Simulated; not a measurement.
# Nb2CS2: the cost of one run

Program: an electronic-structure code. Level of theory: DFT PBE+D3(BJ), scalar-relativistic, plane waves, PAW. These are calculated values, not measurements.

## (1) The structure to begin with

It takes space group P-3m1 (No. 164, trigonal). The conventional cell has a = 3.274 Å, b = 3.274 Å, c = 22.263 Å, α = 90.00°, β = 90.00°, γ = 120.00°. S (site symmetry 3m) is surrounded by 3 Nb at 2.47 Å. Nb (site symmetry 3m) is surrounded by 3 C at 2.16 Å and 3 S at 2.47 Å. Around C (site symmetry -3m) lie 6 Nb at 2.16 Å.

As a file:

```
S Nb C
1.0
     3.27400    0.00000    0.00000
    -1.63700    2.83536    0.00000
     0.00000    0.00000   22.26276
S Nb C
2 2 1
Direct
  0.00000 0.00000 0.38180
  0.33333 0.66667 0.61820
  0.33333 0.66667 0.45348
  0.00000 0.00000 0.54652
  0.66667 0.33333 0.50000
```

Free-standing sheet.

## (2) Relaxing the sheet and its cell in the plane

input.yaml reads:

```yaml
crystal:
  lattice:
    - [3.27399689, 0.0, 0.0]
    - [-1.63699845, 2.83536448, 0.0]
    - [0.0, 0.0, 22.2627645465]
  atoms:
    - { symbol: S, position: [0.0, 0.0, 0.3818034361] }
    - { symbol: Nb, position: [0.33333333, 0.66666667, 0.4534839368] }
    - { symbol: C, position: [0.66666667, 0.33333333, 0.5] }
    - { symbol: Nb, position: [0.0, 0.0, 0.5465160632] }
    - { symbol: S, position: [0.33333333, 0.66666667, 0.6181965639] }
basis:
  ecutwfc: 420.0
  fft_grid_basis: typed
kpoints:
  mp_grid: { grid: [12, 12, 1] }
hamiltonian:
  xc: pbe
  dispersion: d3bj
scf:
  occupations: { method: gaussian, width: 0.05 }
output:
  forces: true
  eigenvalues: true
  stress: true
efield:
  axis: 3
  dipole_correction: true
  ramp_width: 0.04
relax:
  adjacent_minimum: "off"
  f_tol: 0.02
  max_steps: 60
  cell: { fix: [c, alpha, beta], stress_tol: 0.05 }
```

Launch:

```sh
> dft run input.yaml --threads 1 --pin off --max-ram 2211MiB --backend cpu --events-out ev --progress --plain --runs-dir out
```

Q: Estimate wall time and peak memory on 1 thread of Arm Neoverse V1, shared host.

About 57 s, with a peak of 0.43 GiB.
